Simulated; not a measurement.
# BiSe2: what a guessed cell relaxes into, part 3 of 3

The task: take a trial cell of BiSe2 to zero force and stress.

DFT PBE, scalar-relativistic, plane waves, PAW. Earlier steps stand in the parts before.

## (4) Final relaxation

The end of the coarse run is made exact in the group found at a tolerance of 0.06 Å and reduced to its primitive cell.

Contents of input.yaml:

```yaml
crystal:
  lattice:
    - [0.0, 4.1992172198, 4.1992172198]
    - [4.1992172198, 0.0, 4.1992172198]
    - [4.1992172198, 4.1992172198, 0.0]
  atoms:
    - { symbol: Bi, position: [0.5, 0.5, 0.5] }
    - { symbol: Bi, position: [0.75, 0.75, 0.75] }
    - { symbol: Se, position: [0.125, 0.125, 0.125] }
    - { symbol: Se, position: [0.125, 0.125, 0.625] }
    - { symbol: Se, position: [0.125, 0.625, 0.125] }
    - { symbol: Se, position: [0.625, 0.125, 0.125] }
basis:
  ecutwfc: 420
kpoints:
  mp_grid: { grid: [8, 8, 8] }
hamiltonian:
  xc: pbe
scf:
  occupations: { method: gaussian, width: 0.1 }
output:
  forces: true
  stress: true
  eigenvalues: true
relax:
  adjacent_minimum: "off"
  f_tol: 0.01
  max_steps: 80
  cell: { stress_tol: 0.05 }
```

The run is started by

```bash
$ dft run input.yaml --threads 1 --pin off --max-ram 2560MiB --backend cpu --events-out ev --progress --plain --runs-dir out
```

Log:

```text
Warning: RAYON_NUM_THREADS=1 ignored (pool sized by the plan → 1); use --threads N
Engine: dft, x86_64-unknown-linux-gnu
Pseudopotentials: kind: paw
Pseudopotential: Bi, paw, valence charge 15, recommended cutoff 420 eV (normal), Bi.paw
Pseudopotential: Se, paw, valence charge 16, recommended cutoff 420 eV (normal), Se.paw
Functional definition: PBE
  parameter kappa = 0.804
  parameter beta = 0.06672455060314922
  exchange = pbe_x(kappa = kappa, mu = beta*pi^2/3)
  correlation = pbe_c(beta = beta)
Crystal: 6 atoms, lattice volume = 148.093 Å³
Basis set: ecut = 420 eV, 2891 PW (Γ), exchange–correlation on 80×80×80 points (8 copies of the dense FFT grid, shifted against one another)
Bands: 57, of which v1, the nominal top of the filled ones, is band 47 counted from 1 (46 counted from 0)
Symmetry: 48 space group operations
Space group: Fd-3m (ITA 227), of the structure as read, at distance tolerance 5.3e-5 Å
k-points: 29 of 512
Non-local potential: Bi, projectors of the file, l = 0: 2, l = 1: 2, l = 2: 2, l = 3: 2
Non-local potential: Se, projectors of the file, l = 0: 2, l = 1: 2, l = 2: 3, l = 3: 1
PAW form: soft (Blöchl's): semilocal exchange-correlation on the pseudo side does not see the compensation charge
PAW one-centre angular grid: Bi, 590 points (default); XC on 64 Gauss nodes
PAW one-centre angular grid: Se, 590 points (default); XC on 64 Gauss nodes
Initial density: superposition of atomic densities (neutral atoms: chi_scale 0, normalization atom), corrected by the library's trained network
Initial wavefunctions: pseudopotential atomic-orbital guess
Functional: x = pbe(κ = 0.804, μ = 0.2195149727645171), c = pbe(β = 0.06672455060314922)
SCF iter   1: F=—  HF=-46666.579112 eV  |F-HF|=—  |Δ(HF+E_count)|=         —  Δρ=4.87e-3  dr2=1.54e-1  ethr=1.77e-3  ⟨swp⟩=10.6  Hψ=6663  notcnv=0  defer=1
preconditioner: auto → Resta (q_TF=auto, 2.529 Å⁻¹)  ε∞=4.7  [insulator: Δε(μ)=0.097 eV  Ē_g=9.289 eV  σ=0.100 eV  W_gap=0.51  n_scr=50 (ndim 8)  ℏωp=17.8 eV  f_vac=0.000  D(μ)=2.15/eV (n_scr^D=14)  ε∞_Penn≈4.7]
SCF iter   2: F=—  HF=-46666.555802 eV  |F-HF|=—  |Δ(HF+E_count)|=   2.33e-2  Δρ=2.63e-3  dr2=4.63e-2  ethr=1.63e-4  ⟨swp⟩=1.0  Hψ=1914  notcnv=0  defer=3
preconditioner: auto → Kerker (q_TF=auto, 2.529 Å⁻¹)  [metal: Δε(μ)=0.034 eV  Ē_g=9.270 eV  σ=0.100 eV  W_gap=0.19  n_scr=50 (ndim 8)  ℏωp=17.8 eV  f_vac=0.000  D(μ)=2.51/eV (n_scr^D=14)]
SCF iter   3: F=—  HF=-46666.546444 eV  |F-HF|=—  |Δ(HF+E_count)|=   9.36e-3  Δρ=3.77e-4  dr2=1.39e-4  ethr=4.93e-5  ⟨swp⟩=2.0  Hψ=1766  notcnv=0  defer=3
SCF iter   4: F=—  HF=-46666.546348 eV  |F-HF|=—  |Δ(HF+E_count)|=   9.59e-5  Δρ=2.39e-4  dr2=8.10e-5  ethr=1.48e-7  ⟨swp⟩=2.0  Hψ=2937  notcnv=0  defer=3
SCF iter   5: F=—  HF=-46666.546328 eV  |F-HF|=—  |Δ(HF+E_count)|=   2.05e-5  Δρ=7.33e-5  dr2=1.40e-5  ethr=8.61e-8  ⟨swp⟩=2.0  Hψ=2042  notcnv=0  defer=3
SCF iter   6: F=—  HF=-46666.546324 eV  |F-HF|=—  |Δ(HF+E_count)|=   3.26e-6  Δρ=1.60e-5  dr2=4.49e-7  ethr=1.49e-8  ⟨swp⟩=2.0  Hψ=2068  notcnv=0  defer=3
SCF iter   7: F=-46666.546324 eV  HF=-46666.546324 eV  |F-HF|=1.19e-8  |Δ(HF+E_count)|=   1.55e-7  Δρ=4.00e-6  dr2=2.78e-8  ethr=1.06e-10  ⟨swp⟩=10.8  Hψ=8153  notcnv=0
SCF 1 converged in 7 iterations: F = -46666.546324 eV  dr2 = 2.78e-8
relax step   1: F+E_penalty+E_count = -46666.54632430 eV  Δ(F+E_penalty+E_count) = +0.000e0 eV  max|allowed force component| = 2.159e-17 eV/Å  Δτ_max = 0.0000 Å  P = -1.015 GPa  Ω = 148.093 Å³  (7 SCF iters, dr2 threshold 1.00e-7 eV, accepted)
Crystal: 6 atoms, lattice volume = 144.578 Å³
Basis set: ecut = 420 eV, 2741 PW (Γ), exchange–correlation on 80×80×80 points (8 copies of the dense FFT grid, shifted against one another)
Initial density: handed on by an earlier stage of this run
Initial wavefunctions: those handed on with the density
iter 1 solved again at ethr=6.10e-6 eV; its pass at ethr=3.10e-3 eV (dr2=5.74e-3 eV) is discarded
SCF iter   1: F=—  HF=-46666.555037 eV  |F-HF|=—  |Δ(HF+E_count)|=         —  Δρ=9.09e-4  dr2=5.27e-3  ethr=6.10e-6  ⟨swp⟩=2.1  Hψ=8154  notcnv=0
preconditioner: auto → Kerker (q_TF=auto, 2.539 Å⁻¹)  [metal: Δε(μ)=0.049 eV  Ē_g=9.362 eV  σ=0.100 eV  W_gap=0.27  n_scr=50 (ndim 8)  ℏωp=18.0 eV  f_vac=0.000  D(μ)=3.05/eV (n_scr^D=14)]
SCF iter   2: F=—  HF=-46666.554209 eV  |F-HF|=—  |Δ(HF+E_count)|=   8.28e-4  Δρ=4.62e-4  dr2=1.43e-3  ethr=5.61e-6  ⟨swp⟩=1.0  Hψ=1653  notcnv=0
SCF iter   3: F=—  HF=-46666.553888 eV  |F-HF|=—  |Δ(HF+E_count)|=   3.21e-4  Δρ=1.36e-4  dr2=6.52e-5  ethr=1.52e-6  ⟨swp⟩=2.0  Hψ=1962  notcnv=0
SCF iter   4: F=—  HF=-46666.553861 eV  |F-HF|=—  |Δ(HF+E_count)|=   2.72e-5  Δρ=6.79e-5  dr2=7.23e-6  ethr=6.93e-8  ⟨swp⟩=2.0  Hψ=3015  notcnv=0
SCF iter   5: F=-46666.553858 eV  HF=-46666.553859 eV  |F-HF|=8.32e-8  |Δ(HF+E_count)|=   2.46e-6  Δρ=1.96e-5  dr2=5.79e-7  ethr=6.38e-10  ⟨swp⟩=5.0  Hψ=8479  notcnv=0
SCF 2 converged in 5 iterations: F = -46666.553858 eV  dr2 = 5.79e-7
relax step   2: F+E_penalty+E_count = -46666.55385845 eV  Δ(F+E_penalty+E_count) = -7.534e-3 eV  max|allowed force component| = 7.401e-17 eV/Å  Δτ_max = 0.0000 Å  P = +0.400 GPa  Ω = 144.578 Å³  energy of the carried Pulay correction = +4.547e-4 eV  (5 SCF iters, dr2 threshold 6.00e-7 eV, accepted)
Crystal: 6 atoms, lattice volume = 145.555 Å³
iter 1 solved again at ethr=5.95e-7 eV; its pass at ethr=3.10e-3 eV (dr2=5.59e-4 eV) is discarded
SCF iter   1: F=—  HF=-46666.555033 eV  |F-HF|=—  |Δ(HF+E_count)|=         —  Δρ=2.58e-4  dr2=4.21e-4  ethr=5.95e-7  ⟨swp⟩=2.8  Hψ=7278  notcnv=0
preconditioner: auto → Kerker (q_TF=auto, 2.537 Å⁻¹)  [metal: Δε(μ)=0.025 eV  Ē_g=9.338 eV  σ=0.100 eV  W_gap=0.14  n_scr=50 (ndim 8)  ℏωp=17.9 eV  f_vac=0.000  D(μ)=2.86/eV (n_scr^D=14)]
SCF iter   2: F=—  HF=-46666.554964 eV  |F-HF|=—  |Δ(HF+E_count)|=   6.90e-5  Δρ=1.31e-4  dr2=1.14e-4  ethr=4.48e-7  ⟨swp⟩=1.0  Hψ=1653  notcnv=0
SCF iter   3: F=—  HF=-46666.554909 eV  |F-HF|=—  |Δ(HF+E_count)|=   5.52e-5  Δρ=3.57e-5  dr2=4.19e-6  ethr=1.21e-7  ⟨swp⟩=2.0  Hψ=1838  notcnv=0
SCF iter   4: F=—  HF=-46666.554908 eV  |F-HF|=—  |Δ(HF+E_count)|=   1.21e-6  Δρ=1.73e-5  dr2=4.56e-7  ethr=4.46e-9  ⟨swp⟩=2.0  Hψ=3015  notcnv=0
SCF iter   5: F=-46666.554908 eV  HF=-46666.554908 eV  |F-HF|=7.99e-9  |Δ(HF+E_count)|=   1.76e-7  Δρ=5.23e-6  dr2=4.38e-8  ethr=4.26e-10  ⟨swp⟩=5.2  Hψ=6830  notcnv=0
SCF 3 converged in 5 iterations: F = -46666.554908 eV  dr2 = 4.38e-8
relax step   3: F+E_penalty+E_count = -46666.55490784 eV  Δ(F+E_penalty+E_count) = -1.049e-3 eV  max|allowed force component| = 2.205e-16 eV/Å  Δτ_max = 0.0000 Å  P = -0.012 GPa  Ω = 145.555 Å³  energy of the carried Pulay correction = +3.272e-4 eV  (5 SCF iters, dr2 threshold 4.00e-7 eV, accepted)
Initial wavefunctions: pseudopotential atomic-orbital guess (no wavefunctions were taken with the density)
iter 1 solved again at ethr=9.11e-8 eV; its pass at ethr=3.10e-3 eV (dr2=8.56e-5 eV) is discarded
SCF iter   1: F=—  HF=-46666.554610 eV  |F-HF|=—  |Δ(HF+E_count)|=         —  Δρ=1.78e-5  dr2=1.26e-7  ethr=9.11e-8  ⟨swp⟩=3.1  Hψ=11043  notcnv=0
preconditioner: auto → Kerker (q_TF=auto, 2.537 Å⁻¹)  [metal: Δε(μ)=0.033 eV  Ē_g=9.336 eV  σ=0.100 eV  W_gap=0.19  n_scr=50 (ndim 8)  ℏωp=17.9 eV  f_vac=0.000  D(μ)=2.91/eV (n_scr^D=14)]
SCF iter   2: F=—  HF=-46666.554583 eV  |F-HF|=—  |Δ(HF+E_count)|=   2.72e-5  Δρ=1.01e-5  dr2=5.38e-8  ethr=1.34e-10  ⟨swp⟩=2.7  Hψ=3136  notcnv=0
SCF iter   3: F=—  HF=-46666.554583 eV  |F-HF|=—  |Δ(HF+E_count)|=   1.49e-8  Δρ=3.01e-6  dr2=9.40e-9  ethr=5.72e-11  ⟨swp⟩=3.0  Hψ=2496  notcnv=0
SCF iter   4: F=—  HF=-46666.554583 eV  |F-HF|=—  |Δ(HF+E_count)|=   1.12e-9  Δρ=6.90e-7  dr2=9.05e-10  ethr=1.00e-11  ⟨swp⟩=2.1  Hψ=2974  notcnv=0
SCF iter   5: F=—  HF=-46666.554583 eV  |F-HF|=—  |Δ(HF+E_count)|=  1.24e-10  Δρ=1.99e-7  dr2=8.31e-11  ethr=1.00e-12  ⟨swp⟩=2.6  Hψ=2853  notcnv=0
SCF iter   6: F=-46666.554583 eV  HF=-46666.554583 eV  |F-HF|=1.46e-11  |Δ(HF+E_count)|=  7.28e-12  Δρ=4.07e-8  dr2=2.52e-12  ethr=1.00e-12  ⟨swp⟩=5.5  Hψ=6065  notcnv=0
SCF 4 converged in 6 iterations: F = -46666.554583 eV  dr2 = 2.52e-12
relax step   4: F+E_penalty+E_count = -46666.55458274 eV  Δ(F+E_penalty+E_count) = +3.251e-4 eV  max|allowed force component| = 2.082e-16 eV/Å  Δτ_max = 0.0000 Å  P = -0.011 GPa  Ω = 145.555 Å³  stress off target by 1.09e-2 GPa  SCF on the basis re-selected at this cell (its energy is not comparable with the rows above)  (6 SCF iters)
basis re-selected at this cell: Δ(F+E_penalty+E_count) = +3.251e-4 eV, ΔP = +0.001 GPa vs the last step (what re-selecting the basis moved, of the pressure what is left beyond the Pulay correction that the steps carried, after the strain that the cell walked since its last selection, with what the two solves' SCF thresholds leave and, on support functions, any second-order correction that the steps lacked; it is no measure of the basis error at this ecutwfc). This SCF's stress stands 1.09e-2 GPa from its target on what of the cell is left free (relax.cell.stress_tol is 5.00e-2 GPa) and its largest allowed force component is 2.08e-16 eV/Å (relax.f_tol is 1.00e-2 eV/Å): within both
SCF converged after 6 iterations
Free energy (F): -46666.554583 eV
Harris-Foulkes:  -46666.554583 eV  (|F-HF|=1.46e-11)
Internal energy: -46666.540043 eV  (E = F + TS)
E sigma→0 (E₀):  -46666.547313 eV
Entropy (-TS):   -0.014540 eV (-2.423 meV/atom)
Fermi energy:    11.350859 eV
--- Per-component energies (eV) ---
  E_band       = -1548.512912
  E_kinetic    = 1069.660243
  E_local      = -11713.175221  (includes V_loc(G=0)·N_el)
  E_nonlocal   = -1255.351971
  E_hartree    = 5365.979811
  E_xc         = -716.976859
  E_vxc        = -677.880964  (∫ρ·V_xc dr)
  E_paw        = -28974.543099  (= ΣΔE_a)
  E_vpaw       = 296.278767  (= ΣTr[D̂ρ^β])
  E_aug_tail   = -0.003220  (compensation charges beyond the density's cutoff)
  E_ewald      = -10442.129726
  E_smearing   = -0.014540  (= −TS)
  E_closure    = 0.000000  (closes the sum)
  Σ components = -46666.554583   (vs F -46666.554583, Δ=0.00e0)
--- Forces (eV/Å), atoms counted from 1 ---
  atom   1  Bi    -0.00000000    -0.00000000    -0.00000000
  atom   2  Bi     0.00000000     0.00000000    -0.00000000
  atom   3  Se    -0.00000000     0.00000000     0.00000000
  atom   4  Se    -0.00000000     0.00000000    -0.00000000
  atom   5  Se     0.00000000     0.00000000     0.00000000
  atom   6  Se    -0.00000000    -0.00000000    -0.00000000
  max |Σ_I F_I| component: 3.70e-17 eV/Å
--- Stress (GPa, compression-positive) ---
       -0.010858       0.000000       0.000000
        0.000000      -0.010858       0.000000
        0.000000       0.000000      -0.010858
  P = ⅓ Tr σ = -0.0109 GPa (-0.109 kbar)
--- Band table (eV; the first three rows and the last of 29) ---
  k-point 0: bands = ["-37.0543", "-37.0428", "-37.0428", "-37.0428", "-37.0255", "-37.0255", "-37.0228", "-37.0228", "-37.0228", "-37.0112", "-37.0112", "-37.0112", "-36.9489", "-36.9489", "-36.9489", "-36.9476", "-36.9476", "-36.9450", "-36.9450", "-36.9450", "-12.0681", "-12.0681", "-12.0681", "-12.0569", "-12.0569", "-12.0168", "-12.0168", "-12.0117", "-12.0117", "-12.0117", "-4.2510", "-0.8523", "-0.8523", "-0.8523", "0.3057", "1.4652", "4.3678", "5.8422", "5.8422", "5.8422", "7.5871", "7.5871", "9.0550", "9.0550", "9.0550", "12.1489", "12.1489", "12.1489", "12.5554", "12.5554", "12.5554", "15.2858", "15.2858", "15.2858", "17.4093", "18.2397", "18.2397"]
  k-point 1: bands = ["-37.0539", "-37.0430", "-37.0427", "-37.0427", "-37.0253", "-37.0253", "-37.0230", "-37.0226", "-37.0226", "-37.0116", "-37.0116", "-37.0112", "-36.9489", "-36.9488", "-36.9488", "-36.9476", "-36.9476", "-36.9451", "-36.9451", "-36.9450", "-12.0693", "-12.0693", "-12.0673", "-12.0551", "-12.0551", "-12.0190", "-12.0190", "-12.0126", "-12.0099", "-12.0099", "-4.1766", "-1.0432", "-0.8614", "-0.8614", "0.2719", "1.4196", "4.5361", "5.9196", "5.9196", "6.0445", "7.3852", "7.3852", "9.4454", "9.4762", "9.4762", "11.7787", "11.7787", "11.9838", "12.1591", "12.5452", "12.5452", "14.5937", "15.1506", "15.1506", "17.7749", "18.5479", "18.5479"]
  k-point 2: bands = ["-37.0530", "-37.0435", "-37.0425", "-37.0425", "-37.0248", "-37.0248", "-37.0234", "-37.0219", "-37.0219", "-37.0130", "-37.0130", "-37.0112", "-36.9489", "-36.9485", "-36.9485", "-36.9476", "-36.9476", "-36.9455", "-36.9455", "-36.9450", "-12.0714", "-12.0714", "-12.0653", "-12.0520", "-12.0520", "-12.0224", "-12.0224", "-12.0147", "-12.0074", "-12.0074", "-3.9629", "-1.5230", "-0.8830", "-0.8830", "0.2380", "1.2781", "4.8969", "6.0309", "6.0309", "6.7688", "7.2775", "7.2775", "10.1426", "10.2655", "10.2655", "10.8736", "10.8736", "11.1626", "12.1842", "12.6858", "12.6858", "13.1444", "14.7689", "14.7689", "18.1353", "18.9460", "18.9460"]
  k-point 28: bands = ["-37.0481", "-37.0481", "-37.0417", "-37.0417", "-37.0245", "-37.0245", "-37.0212", "-37.0212", "-37.0176", "-37.0176", "-37.0145", "-37.0145", "-36.9485", "-36.9485", "-36.9475", "-36.9475", "-36.9468", "-36.9468", "-36.9458", "-36.9458", "-12.0777", "-12.0777", "-12.0453", "-12.0453", "-12.0375", "-12.0375", "-12.0314", "-12.0314", "-12.0010", "-12.0010", "-2.7867", "-2.7867", "-1.2161", "-1.2161", "0.5211", "0.5211", "6.2248", "6.2248", "7.8573", "7.8573", "8.2875", "8.2875", "8.4464", "8.4464", "10.4117", "10.4117", "11.4768", "11.4768", "12.0128", "12.0128", "12.5828", "12.5828", "13.2387", "13.2387", "18.1457", "18.1457", "18.2366"]
--- Relaxed structure (3 steps of the walk, 3 accepted, 1 SCFs on fresh bases) ---
  F+E_penalty+E_count = -46666.55458274 eV   max|allowed force component| = 2.082e-16 eV/Å   (the final SCF, on the basis selected at the relaxed cell)
  cell:  # Å, volume = 145.5554 Å³
    - [-1.5286116098686774e-34, 4.175092954094221, 4.175092954094221]
    - [4.175092954094221, -1.0445512667435962e-33, 4.175092954094221]
    - [4.175092954094221, 4.175092954094221, -1.1974124277304638e-33]
  atoms:
    - { symbol: Bi, position: [0.49999999999999994, 0.49999999999999994, 0.49999999999999994] }
    - { symbol: Bi, position: [0.7499999999999999, 0.7499999999999999, 0.7499999999999999] }
    - { symbol: Se, position: [0.12499999999999999, 0.12499999999999999, 0.12499999999999999] }
    - { symbol: Se, position: [0.12499999999999999, 0.12499999999999999, 0.625] }
    - { symbol: Se, position: [0.125, 0.625, 0.125] }
    - { symbol: Se, position: [0.625, 0.125, 0.125] }
```

Wall time 59 s (1 thread of Intel Xeon at 2.70GHz, shared host); peak memory 0.55 GiB.

The steps of the relaxation:

| step | energy from step 1 (eV/cell) | largest force component (eV/Å) | pressure (GPa) | volume (Å³) |
| --- | --- | --- | --- | --- |
| 1 | 0.0000 | 0.0000 | -1.01 | 148.09 |
| 2 | -0.0075 | 0.0000 | 0.40 | 144.58 |
| 3 | -0.0086 | 0.0000 | -0.01 | 145.56 |
| 4 | -0.0083 | 0.0000 | -0.01 | 145.56 |

Step 1 is the start. Step 4 repeats the geometry before it on a plane-wave basis chosen anew for that cell, so its energy need not be comparable with the rows above.

Lengths and angles in the start's conventional setting:

|  | before | after | change |
| --- | --- | --- | --- |
| a (Å) | 8.398 | 8.350 | -0.6 % |
| b (Å) | 8.398 | 8.350 | -0.6 % |
| c (Å) | 8.398 | 8.350 | -0.6 % |
| volume (Å³/atom) | 24.68 | 24.26 | -1.7 % |
| shortest distance (Å) | 2.969 | 2.952 | -0.6 % |
| space group (0.01 Å) | Fd-3m | Fd-3m | same |

The run keeps the 48 symmetry operations of the start, so it could not have lowered the symmetry.

## (5) Changing settings: chi_scale 0.3

Contents of input.yaml:

```yaml
crystal:
  lattice:
    - [0.0, 4.1750929541, 4.1750929541]
    - [4.1750929541, 0.0, 4.1750929541]
    - [4.1750929541, 4.1750929541, 0.0]
  atoms:
    - { symbol: Bi, position: [0.5, 0.5, 0.5] }
    - { symbol: Bi, position: [0.75, 0.75, 0.75] }
    - { symbol: Se, position: [0.125, 0.125, 0.125] }
    - { symbol: Se, position: [0.125, 0.125, 0.625] }
    - { symbol: Se, position: [0.125, 0.625, 0.125] }
    - { symbol: Se, position: [0.625, 0.125, 0.125] }
basis:
  ecutwfc: 420
kpoints:
  mp_grid: { grid: [8, 8, 8] }
hamiltonian:
  xc: pbe
scf:
  occupations: { method: gaussian, width: 0.1 }
  initial_density: { chi_scale: 0.3 }
output:
  forces: true
  eigenvalues: true
  stress: true
```

The run is started by

```bash
$ dft run input.yaml --threads 1 --pin off --max-ram 2560MiB --backend cpu --events-out ev --progress --plain --runs-dir out
```

Log (excerpt; [...] marks lines left out):

```text
Warning: RAYON_NUM_THREADS=1 ignored (pool sized by the plan → 1); use --threads N
[...]
Pseudopotentials: kind: paw
Pseudopotential: Bi, paw, valence charge 15, recommended cutoff 420 eV (normal), Bi.paw
Pseudopotential: Se, paw, valence charge 16, recommended cutoff 420 eV (normal), Se.paw
Functional definition: PBE
[...]
Crystal: 6 atoms, lattice volume = 145.555 Å³
[...]
  atom   3  Se     0.00000000     0.00000000     0.00000000
  atom   4  Se    -0.00000000    -0.00000000     0.00000000
  atom   5  Se     0.00000000     0.00000000     0.00000000
  atom   6  Se    -0.00000000    -0.00000000    -0.00000000
[...]
--- Stress (GPa, compression-positive) ---
       -0.010895      -0.000000       0.000000
       -0.000000      -0.010895      -0.000000
        0.000000      -0.000000      -0.010895
  P = ⅓ Tr σ = -0.0109 GPa (-0.109 kbar)
--- Band table (eV; the first three rows and the last of 29) ---
[...]
```

Run time: 20 s. Hardware: 1 thread of Intel Xeon at 2.70GHz, shared host; peak memory 0.51 GiB.

```tsv
run	ending	energy change	pressure (GPa)	gap (eV)	force (eV/Å)	cycles	time
step 4	converged	0	0.0	0.00	0.00	-	59 s
variant	converged	0.0 meV/atom	0.0	0.00	0.00	10	20 s
```

The changed start doesn't alter the result here (within 0.5 meV/atom).

## (6) Results

What follows sums up all 3 parts. Changes of volume or cell count from the first structure of part 1.

| quantity | value |
| --- | --- |
| symmetry at the end (tolerance 0.05 Å) | space group Fd-3m (No. 227) |
| conventional cell | a = 8.350 Å, b = 8.350 Å, c = 8.350 Å, α = 90.00°, β = 90.00°, γ = 90.00° |
| volume | 24.26 Å³/atom |
| energy over the elements | +0.48 eV/atom |
| gap on the mesh | none (metal) |

In words: The space group Fd-3m (No. 227) is kept, and the volume per atom shrinks by 32.0 % from the first guess. The formation energy is positive, so the separate elements lie lower. No finished test with a distortion of lower symmetry is shown, so the end may be a saddle point. Spin-orbit coupling is left out for Bi.
